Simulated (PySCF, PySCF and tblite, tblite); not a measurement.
# C₈H₁₄S: a path driven as ring inversion, and NMR exchange

How fast is ring inversion in C₈H₁₄S (`C1=C\CCCSCCC/1`), and when do the exchanging lines merge?

Programs: PySCF 2.14.0 with density-fitted response routines of our own, and tblite 0.8.0. All values are computed, except where a source is named. Atoms count from 0 throughout.

## 1. The starting structure

23 atoms, charge 0, multiplicity 1; geometry from: force field or distance geometry start.

Bonds of the start (Å): C0–C1 1.36, C0–C8 1.50, C0–H9 1.09, C1–C2 1.48, C1–H10 1.10, C2–C3 1.54, C2–H11 1.11, C2–H12 1.08, C3–C4 1.53, C3–H13 1.10, C3–H14 1.09, C4–H15 1.10, C4–H16 1.10, C4–S5 1.83, C6–C7 1.53, C6–H17 1.10, C6–H18 1.10, C7–C8 1.54, C7–H19 1.09, C7–H20 1.09, C8–H21 1.09, C8–H22 1.08, S5–C6 1.83.

## 2. GFN2-xTB relaxation, start minimum

The job: settings as JSON, then the geometry in Å.

```
{"job": {"xc": "GFN2-xTB", "basis": "xTB", "kind": "relax"}, "charge": 0, "multiplicity": 1}
C      0.831600    -1.479700     0.447300
C     -0.511200    -1.552200     0.619400
C     -1.558900    -1.084300    -0.320000
C     -2.298500     0.189200     0.135400
C     -1.428000     1.364600     0.578400
S     -0.219000     1.909500    -0.687300
C      1.345300     1.535900     0.190000
C      2.209500     0.456700    -0.464500
C      1.534100    -0.897900    -0.743800
H      1.466400    -1.865800     1.238000
H     -0.874100    -2.007100     1.550600
H     -2.308200    -1.890200    -0.432900
H     -1.180900    -0.919800    -1.321200
H     -2.940900    -0.080700     0.988900
H     -2.978800     0.512700    -0.655400
H     -0.938500     1.147300     1.535700
H     -2.082000     2.226000     0.766900
H      1.153100     1.266200     1.238900
H      1.922600     2.466400     0.224300
H      2.605600     0.840600    -1.410100
H      3.075800     0.288300     0.175900
H      2.297700    -1.608000    -1.059800
H      0.872800    -0.790700    -1.596600
```

Run with:

```console
$ OMP_NUM_THREADS=1 python ens_run.py task.json out
```

The driver reads the study from task.json and runs its stages one after another.

What it wrote:

```text
step      E/eV     max force
  0    -747.90594    1.792
  1    -747.95272    1.463
  2    -747.98410    0.400
  3    -748.00539    0.361
  4    -748.01697    0.286
  5    -748.02086    0.183
  6    -748.02505    0.181
  7    -748.02889    0.228
  8    -748.03250    0.180
  9    -748.03568    0.119
 10    -748.03952    0.164
 11    -748.04403    0.216
 12    -748.04827    0.186
 13    -748.05125    0.088
 14    -748.05334    0.083
 15    -748.05513    0.123
 16    -748.05653    0.108
 17    -748.05742    0.079
 18    -748.05801    0.053
 19    -748.05846    0.071
 20    -748.05881    0.053
 21    -748.05907    0.042
 22    -748.05933    0.044
 23    -748.05967    0.068
 24    -748.06004    0.072
 25    -748.06035    0.041
 26    -748.06057    0.039
 27    -748.06074    0.036
 28    -748.06087    0.039
 29    -748.06095    0.021
 30    -748.06100    0.017
 31    -748.06103    0.016
 32    -748.06106    0.020
 33    -748.06109    0.012
 34    -748.06110    0.009
 35    -748.06112    0.011
 36    -748.06113    0.013
 37    -748.06114    0.010
 38    -748.06115    0.008
 39    -748.06116    0.007
 40    -748.06117    0.009
 41    -748.06118    0.009
 42    -748.06118    0.006
 43    -748.06119    0.004
 44    -748.06119    0.005
 45    -748.06120    0.004
 46    -748.06120    0.004
 47    -748.06120    0.004
 48    -748.06121    0.005
 49    -748.06121    0.005
 50    -748.06121    0.005
 51    -748.06122    0.005
 52    -748.06122    0.004
 53    -748.06122    0.004
 54    -748.06123    0.004
 55    -748.06123    0.005
 56    -748.06123    0.006
 57    -748.06124    0.005
 58    -748.06124    0.004
 59    -748.06124    0.004
 60    -748.06124    0.004
 61    -748.06125    0.005
 62    -748.06125    0.006
 63    -748.06125    0.004
 64    -748.06125    0.002
```

Wall time 0.6 s (1 thread of Arm Neoverse V1, shared host).

Relaxing gained 0.155 eV and moved the atoms by 0.08 Å on average (rms).

## 3. Relaxed scan, ring torsion 4 driven

The job: settings as JSON, then the geometry in Å.

```
{"job": {"xc": "GFN2-xTB", "basis": "xTB", "coordinate": [["t", [3, 4, 5, 6], 1.0]], "kind": "drive"}, "charge": 0, "multiplicity": 1}
C      0.810016    -1.402145     0.456739
C     -0.500798    -1.481064     0.634088
C     -1.559885    -1.067797    -0.339861
C     -2.343750     0.156196     0.149932
C     -1.449550     1.312429     0.579207
S     -0.206362     1.806529    -0.676345
C      1.374366     1.482494     0.196708
C      2.252659     0.432914    -0.472432
C      1.516862    -0.882582    -0.756316
H      1.468119    -1.719357     1.257615
H     -0.881133    -1.860699     1.575520
H     -2.262399    -1.894165    -0.478275
H     -1.124686    -0.831865    -1.309125
H     -2.960731    -0.117099     1.010801
H     -3.008218     0.488786    -0.649632
H     -0.898692     1.054849     1.481685
H     -2.056031     2.197758     0.775039
H      1.116639     1.176237     1.208652
H      1.902265     2.436179     0.239007
H      2.637707     0.828540    -1.414080
H      3.103316     0.248137     0.189879
H      2.249879    -1.622484    -1.089228
H      0.815655    -0.714807    -1.571612
```

What it wrote:

```text
point  coordinate     E/eV
  0   -105.500     -748.03278
  1    -92.600     -747.96882
  2    -78.500     -747.94113
  3    -65.200     -747.97796
  4    -52.500     -747.99776
  5    -39.700     -747.98075
  6    -26.700     -747.93724
  7    -13.500     -747.89023
  8     -0.100     -747.86086
  9     13.200     -747.85914
 10     26.600     -747.88402
 11     39.700     -747.91854
 12     52.500     -747.93637
 13     65.300     -747.92517
 14     78.200     -747.88548
 15     91.300     -747.83192
 16    104.700     -747.78916
 17    117.800     -747.80920
```

Run time: 8.7 s. Hardware: 1 thread of Arm Neoverse V1, shared host.

The highest point is number 16, 5.6 kcal/mol above the first.

## 4. Relaxed scan, ring torsion 1 driven

The job: settings as JSON, then the geometry in Å.

```
{"job": {"xc": "GFN2-xTB", "basis": "xTB", "coordinate": [["t", [0, 1, 2, 3], 1.0]], "kind": "drive"}, "charge": 0, "multiplicity": 1}
C      0.662512    -1.702432     0.419490
C     -0.653570    -1.578794     0.488796
C     -1.562046    -0.797317    -0.407864
C     -2.159019     0.417354     0.317311
C     -1.195113     1.575314     0.550868
S      0.215762     1.167394     1.644358
C      1.648552     1.212569     0.505138
C      1.534115     0.406203    -0.778770
C      1.597276    -1.116402    -0.602358
H      1.149124    -2.299380     1.179405
H     -1.168551    -2.065172     1.308081
H     -2.392210    -1.448126    -0.700177
H     -1.055373    -0.483836    -1.319752
H     -2.550895     0.090971     1.283090
H     -2.996265     0.805255    -0.270913
H     -1.725443     2.387038     1.051179
H     -0.785960     1.955648    -0.383103
H      2.473669     0.852971     1.119279
H      1.820291     2.264451     0.266640
H      0.622735     0.688569    -1.305112
H      2.371458     0.702401    -1.419324
H      2.618107    -1.383770    -0.321552
H      1.398101    -1.573211    -1.577753
```

What it wrote:

```text
point  coordinate     E/eV
  0    -98.300     -747.91406
  1    -85.900     -747.81571
  2    -72.500     -747.70813
  3    -58.200     -747.74614
  4    -45.300     -747.77171
  5    -32.400     -747.75479
  6    -19.100     -747.73975
  7     -5.900     -747.73848
  8      7.100     -747.73822
  9     20.000     -747.72575
 10     33.000     -747.69884
 11     46.300     -747.76476
 12     59.300     -747.79955
 13     72.300     -747.76836
 14     86.600     -747.82422
 15     99.200     -747.92667
 16    111.600     -747.93245
```

Wall time 8.3 s (1 thread of Arm Neoverse V1, shared host).

The highest point is number 10, 5.0 kcal/mol above the first.

## 5. Relaxed scan, ring torsion 5 driven

The job: settings as JSON, then the geometry in Å.

```
{"job": {"xc": "GFN2-xTB", "basis": "xTB", "coordinate": [["t", [4, 5, 6, 7], 1.0]], "kind": "drive"}, "charge": 0, "multiplicity": 1}
C      0.161223    -1.606981    -0.872020
C     -1.056580    -1.380576    -0.400613
C     -1.399819    -0.679481     0.874225
C     -1.961478     0.721687     0.582075
C     -1.118684     1.531152    -0.395547
S      0.308447     2.414037     0.316016
C      1.526530     1.118726     0.737451
C      1.931910     0.173506    -0.394409
C      1.465966    -1.285203    -0.201487
H      0.256488    -2.073817    -1.844375
H     -1.911245    -1.666776    -1.001352
H     -0.528007    -0.606855     1.520573
H     -2.165485    -1.247813     1.409374
H     -2.070531     1.276231     1.515939
H     -2.956308     0.609573     0.141549
H     -1.712526     2.345339    -0.812363
H     -0.759060     0.906730    -1.212840
H      1.153384     0.578273     1.605661
H      2.379718     1.715464     1.061921
H      1.560852     0.553026    -1.348518
H      3.022016     0.175119    -0.457114
H      1.409745    -1.503995     0.867006
H      2.228097    -1.942248    -0.624658
```

What it wrote:

```text
point  coordinate     E/eV
  0     41.600     -747.92310
  1     28.400     -747.89133
  2     14.900     -747.86392
  3      1.400     -747.86010
  4    -12.200     -747.88589
  5    -25.600     -747.93298
  6    -38.800     -747.98021
  7    -51.600     -748.00008
  8    -64.500     -747.97857
  9    -78.000     -747.94217
 10    -92.100     -747.97124
 11   -105.300     -748.03146
 12   -118.100     -748.06001
```

Run time: 5 s. Hardware: 1 thread of Arm Neoverse V1, shared host.

The highest point is number 3, 1.5 kcal/mol above the first.

## 6. Nudged elastic band, leg 4

The job: settings as JSON, then the geometry in Å.

```
{"job": {"xc": "GFN2-xTB", "basis": "xTB", "kind": "neb"}, "charge": 0, "multiplicity": 1}
C      0.662512    -1.702432     0.419490
C     -0.653570    -1.578794     0.488796
C     -1.562046    -0.797317    -0.407864
C     -2.159019     0.417354     0.317311
C     -1.195113     1.575314     0.550868
S      0.215762     1.167394     1.644358
C      1.648552     1.212569     0.505138
C      1.534115     0.406203    -0.778770
C      1.597276    -1.116402    -0.602358
H      1.149124    -2.299380     1.179405
H     -1.168551    -2.065172     1.308081
H     -2.392210    -1.448126    -0.700177
H     -1.055373    -0.483836    -1.319752
H     -2.550895     0.090971     1.283090
H     -2.996265     0.805255    -0.270913
H     -1.725443     2.387038     1.051179
H     -0.785960     1.955648    -0.383103
H      2.473669     0.852971     1.119279
H      1.820291     2.264451     0.266640
H      0.622735     0.688569    -1.305112
H      2.371458     0.702401    -1.419324
H      2.618107    -1.383770    -0.321552
H      1.398101    -1.573211    -1.577753
```

What it wrote:

```text
image   E - E0 / eV
  0       0.0000
  1       0.0278
  2       0.0935
  3       0.1887
  4       0.2460
  5       0.2096
  6       0.1745
```

Run time: 4 s. Hardware: 1 thread of Arm Neoverse V1, shared host; peak memory 0.2 GiB.

The highest point is number 4, 5.7 kcal/mol above the first.

## 7. Saddle search, leg 4

The job: settings as JSON, then the geometry in Å.

```
{"job": {"xc": "GFN2-xTB", "basis": "xTB", "kind": "saddle"}, "charge": 0, "multiplicity": 1}
C      0.476476    -1.977447     0.007601
C     -0.832019    -1.832688    -0.156829
C     -1.708074    -0.653075    -0.491531
C     -1.917008     0.372884     0.640668
C     -1.068568     1.639763     0.563970
S      0.526287     1.537208     1.449561
C      1.696267     1.496533     0.054759
C      1.535928     0.256887    -0.811756
C      1.640537    -1.031310     0.012766
H      0.800797    -2.984987     0.249085
H     -1.408058    -2.743880    -0.038697
H     -2.691185    -1.062201    -0.736003
H     -1.359976    -0.139755    -1.390549
H     -1.753267    -0.106420     1.607303
H     -2.961796     0.693285     0.608865
H     -1.599500     2.462587     1.043878
H     -0.850745     1.924794    -0.464137
H      2.678911     1.517636     0.526225
H      1.561889     2.413726    -0.521651
H      0.582141     0.295822    -1.330884
H      2.317511     0.278434    -1.575316
H      1.814322    -0.762394     1.061777
H      2.519128    -1.595401    -0.309104
```

What it wrote:

```text
step      E/eV     max force
  0    -747.70239   0.0414
  1    -747.71252   0.0698
  2    -747.71798   0.0769
  3    -747.72008   0.0521
  4    -747.72053   0.0817
  5    -747.71851   0.1451
  6    -747.72108   0.0071
  7    -747.72108   0.0010
lowest wavenumbers (cm-1): -77.8 67.7 184.9 211.0 246.6 267.9
```

It took 5.6 s on 1 thread of Arm Neoverse V1, shared host; peak memory 0.2 GiB.

Point group C1; 1 imaginary mode, 78i cm⁻¹, carried by S5, C1, C8, C3. Steps downhill from it reached both ends.

## 8. Nudged elastic band, leg 5

The job: settings as JSON, then the geometry in Å.

```
{"job": {"xc": "GFN2-xTB", "basis": "xTB", "kind": "neb"}, "charge": 0, "multiplicity": 1}
C      0.426725    -2.008449    -0.086153
C     -0.860075    -1.882636    -0.385769
C     -1.731355    -0.653980    -0.414397
C     -1.650433     0.269763     0.818300
C     -1.053722     1.659844     0.565501
S      0.580775     1.939389     1.337059
C      1.744430     1.552509    -0.017486
C      1.489170     0.209133    -0.682374
C      1.388183    -0.936452     0.332432
H      0.849330    -3.003928    -0.136850
H     -1.383798    -2.785767    -0.674187
H     -2.763386    -0.995431    -0.516709
H     -1.518176    -0.078855    -1.321776
H     -1.090123    -0.226015     1.610477
H     -2.663353     0.411069     1.200375
H     -1.683160     2.426493     1.016860
H     -0.953127     1.885676    -0.494926
H      2.720270     1.574943     0.467633
H      1.691352     2.365438    -0.743763
H      0.568701     0.266009    -1.260123
H      2.298691     0.016178    -1.390506
H      1.067019    -0.516717     1.289740
H      2.374449    -1.373402     0.493252
```

What it wrote:

```text
image   E - E0 / eV
  0       0.0000
  1       0.0307
  2       0.0354
  3       0.0512
  4       0.0754
  5      -0.0005
  6      -0.0386
```

Wall time 2.4 s (1 thread of Arm Neoverse V1, shared host); peak memory 0.2 GiB.

The highest point is number 4, 1.7 kcal/mol above the first.

## 9. Saddle search, leg 5

The job: settings as JSON, then the geometry in Å.

```
{"job": {"xc": "GFN2-xTB", "basis": "xTB", "kind": "saddle"}, "charge": 0, "multiplicity": 1}
C      0.260668    -1.587745    -0.758202
C     -1.064042    -1.598761    -0.705727
C     -1.992624    -1.002653     0.317389
C     -1.649448     0.383743     0.893078
C     -1.013821     1.346740    -0.111106
S      0.305331     2.380725     0.624997
C      1.926802     1.553703     0.281865
C      1.902250     0.281669    -0.543003
C      1.212957    -0.901158     0.169567
H      0.742738    -2.086699    -1.590972
H     -1.584527    -2.138526    -1.487772
H     -2.072854    -1.704141     1.155225
H     -2.982032    -0.950256    -0.142340
H     -0.992382     0.278700     1.756927
H     -2.574399     0.824863     1.270521
H     -1.739833     2.072110    -0.476013
H     -0.594180     0.823360    -0.964129
H      2.375198     1.370267     1.258731
H      2.512745     2.317325    -0.232542
H      1.415591     0.479154    -1.501412
H      2.940791     0.025793    -0.768591
H      0.696965    -0.548284     1.057224
H      1.968105    -1.619929     0.496284
```

What it wrote:

```text
step      E/eV     max force
  0    -747.69854   0.0570
  1    -747.70591   0.0892
  2    -747.71110   0.1737
  3    -747.70862   0.0510
  4    -747.71204   0.0611
  5    -747.71523   0.0662
  6    -747.71810   0.0469
  7    -747.72108   0.0912
  8    -747.71953   0.0253
  9    -747.72127   0.0334
 10    -747.72282   0.0352
 11    -747.72388   0.0093
 12    -747.72400   0.0041
 13    -747.72400   0.0000
lowest wavenumbers (cm-1): -58.1 119.3 187.1 195.5 224.1 261.0
```

It took 9.1 s on 1 thread of Arm Neoverse V1, shared host; peak memory 0.2 GiB.

Point group C1; 1 imaginary mode, 58i cm⁻¹, carried by S5, C6. It was not shown to link both ends.

## 10. Saddle search, leg 5

The job: settings as JSON, then the geometry in Å.

```
{"job": {"xc": "GFN2-xTB", "basis": "xTB", "kind": "saddle"}, "charge": 0, "multiplicity": 1}
C      0.308302    -1.664607    -0.639374
C     -1.013679    -1.603956    -0.713172
C     -2.040750    -0.955297     0.174752
C     -1.691668     0.345431     0.906880
C     -0.999017     1.399458     0.040692
S      0.389855     2.186896     0.946400
C      1.944748     1.579885     0.163377
C      1.879170     0.250304    -0.568720
C      1.239712    -0.894856     0.246248
H      0.819966    -2.264493    -1.384700
H     -1.481801    -2.209671    -1.481760
H     -2.345707    -1.694299     0.923446
H     -2.917861    -0.763981    -0.451453
H     -1.065412     0.122612     1.771942
H     -2.620099     0.761584     1.304052
H     -1.675339     2.213810    -0.216820
H     -0.606363     0.970954    -0.875535
H      2.639554     1.531599     1.001914
H      2.274959     2.363803    -0.520946
H      1.323982     0.388569    -1.500690
H      2.902385    -0.010621    -0.852557
H      0.718283    -0.487781     1.107473
H      2.016780    -1.565342     0.618552
```

What it wrote:

```text
step      E/eV     max force
  0    -747.69884   0.2859
  1    -747.71805   0.1014
  2    -747.71734   0.2766
  3    -747.72125   0.0177
  4    -747.72335   0.0514
  5    -747.72237   0.0121
  6    -747.72304   0.0088
  7    -747.72361   0.0342
  8    -747.72334   0.0071
  9    -747.72365   0.0117
 10    -747.72386   0.0139
 11    -747.72399   0.0081
 12    -747.72400   0.0014
lowest wavenumbers (cm-1): -57.9 119.4 187.1 195.5 224.1 261.0
```

It took 9.1 s on 1 thread of Arm Neoverse V1, shared host; peak memory 0.2 GiB.

Point group C1; 1 imaginary mode, 58i cm⁻¹, carried by S5, C6. It was not shown to link both ends.

## 11. Nudged elastic band, leg 6

The job: settings as JSON, then the geometry in Å.

```
{"job": {"xc": "GFN2-xTB", "basis": "xTB", "kind": "neb"}, "charge": 0, "multiplicity": 1}
C      0.222985    -1.579495    -0.791133
C     -1.091908    -1.528886    -0.626954
C     -1.881573    -0.914549     0.497871
C     -1.446418     0.501211     0.909071
C     -1.123309     1.374205    -0.297465
S      0.228232     2.560416    -0.006124
C      1.632004     1.492115     0.485601
C      1.907832     0.279221    -0.400428
C      1.294714    -1.046945     0.110308
H      0.602708    -2.049694    -1.690680
H     -1.705047    -1.981978    -1.396316
H     -1.825297    -1.563728     1.377327
H     -2.928290    -0.880878     0.188990
H     -0.574423     0.439746     1.557071
H     -2.241984     0.960362     1.499032
H     -1.967867     1.997320    -0.588625
H     -0.831749     0.764936    -1.152149
H      1.492170     1.201296     1.527634
H      2.468940     2.189883     0.444794
H      1.557492     0.485085    -1.413907
H      2.991968     0.162030    -0.459913
H      0.915618    -0.924264     1.123411
H      2.087100    -1.798164     0.156006
```

What it wrote:

```text
image   E - E0 / eV
  0       0.0000
  1       0.0308
  2       0.0553
  3       0.0029
  4      -0.0654
  5      -0.1118
  6      -0.1262
```

It took 2.2 s on 1 thread of Arm Neoverse V1, shared host; peak memory 0.2 GiB.

The highest point is number 2, 1.3 kcal/mol above the first.

## 12. Saddle search, leg 6

The job: settings as JSON, then the geometry in Å.

```
{"job": {"xc": "GFN2-xTB", "basis": "xTB", "kind": "saddle"}, "charge": 0, "multiplicity": 1}
C      0.243019    -1.548253    -0.923187
C     -1.048795    -1.401836    -0.666568
C     -1.640258    -0.906455     0.621415
C     -1.632164     0.635834     0.802509
C     -1.198501     1.427502    -0.430907
S      0.292472     2.458977    -0.200542
C      1.564498     1.338095     0.475455
C      1.993966     0.172006    -0.412404
C      1.371222    -1.182557    -0.013476
H      0.549355    -1.920640    -1.892830
H     -1.763076    -1.654903    -1.439444
H     -1.101838    -1.359089     1.456623
H     -2.671199    -1.259444     0.674477
H     -0.980510     0.896655     1.637580
H     -2.635559     0.955112     1.087237
H     -1.949739     2.164996    -0.712470
H     -1.015969     0.777263    -1.284808
H      1.229063     0.993854     1.453847
H      2.397509     2.024785     0.628896
H      1.743727     0.396588    -1.451168
H      3.081040     0.089649    -0.355258
H      1.033817    -1.140425     1.022409
H      2.137920    -1.957713    -0.077387
```

What it wrote:

```text
step      E/eV     max force
  0    -747.75720   0.0352
  1    -747.76408   0.0487
  2    -747.76426   0.0239
  3    -747.76433   0.0024
lowest wavenumbers (cm-1): -112.5 61.2 167.7 188.5 234.6 274.2
```

It took 4.1 s on 1 thread of Arm Neoverse V1, shared host; peak memory 0.2 GiB.

Point group C1; 1 imaginary mode, 112i cm⁻¹, carried by C2, C3, H13, H11. Steps downhill from it reached both ends.

(Continued in part 2 of 3.)
